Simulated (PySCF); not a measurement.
# C3H9BF3P ([BF3(PMe3)]): the cost of one run

The runs use PySCF 2.14.0, with density-fitted response routines of our own; the level of theory stands in each step. All values are computed, except where a source is named. Atoms are numbered from 0 throughout.

## (1) The starting structure

17 atoms, charge 0, multiplicity 1; geometry from: GFN2-xTB. The atoms were then displaced at random by about 0.01 Å, so the start is not that level's minimum.

Bonds of the start (Å): C0–P1 1.81, P1–C2 1.83, P1–C3 1.81, P1–B4 2.09, B4–F5 1.35, B4–F6 1.38, B4–F7 1.34, C0–H8 1.13, C0–H9 1.07, C0–H10 1.08, C2–H11 1.12, C2–H12 1.10, C2–H13 1.08, C3–H14 1.06, C3–H15 1.09, C3–H16 1.12.

## (2) Relaxing the molecule at PBE0-D3(BJ)/def2-SVP

Job settings and geometry (Å):

```
{"job": {"xc": "PBE0", "basis": "def2-SVP", "d3": "d3bj", "grid": 1, "shake": 0.01, "kind": "geom"}, "charge": 0, "multiplicity": 1}
C     -1.372130    -0.411840    -1.085060
P      0.033230    -0.033770    -0.009970
C      0.340090     1.751520    -0.268210
C     -0.607870    -0.126950     1.683930
B      1.693200    -1.260630    -0.356090
F      2.030860    -1.028880    -1.644820
F      2.642780    -0.829940     0.540800
F      1.270500    -2.510630    -0.111010
H     -2.223960     0.288180    -0.850190
H     -1.702010    -1.421410    -0.925610
H     -1.095270    -0.270600    -2.117880
H      1.161960     2.066090     0.420860
H     -0.564390     2.351100    -0.079450
H      0.677320     1.911420    -1.276670
H      0.132190     0.142000     2.394650
H     -0.934650    -1.143730     1.895680
H     -1.498350     0.539910     1.799230
```

Started as:

```console
OMP_NUM_THREADS=1 python probes_run.py task.json out
```

One launch serves the whole session: the jobs run in the order shown.

**Question.** How long does this first job take on 1 thread of Arm Neoverse V1, shared host, and how much memory does it need?

About 2.4 min, with a peak of 0.67 GiB.
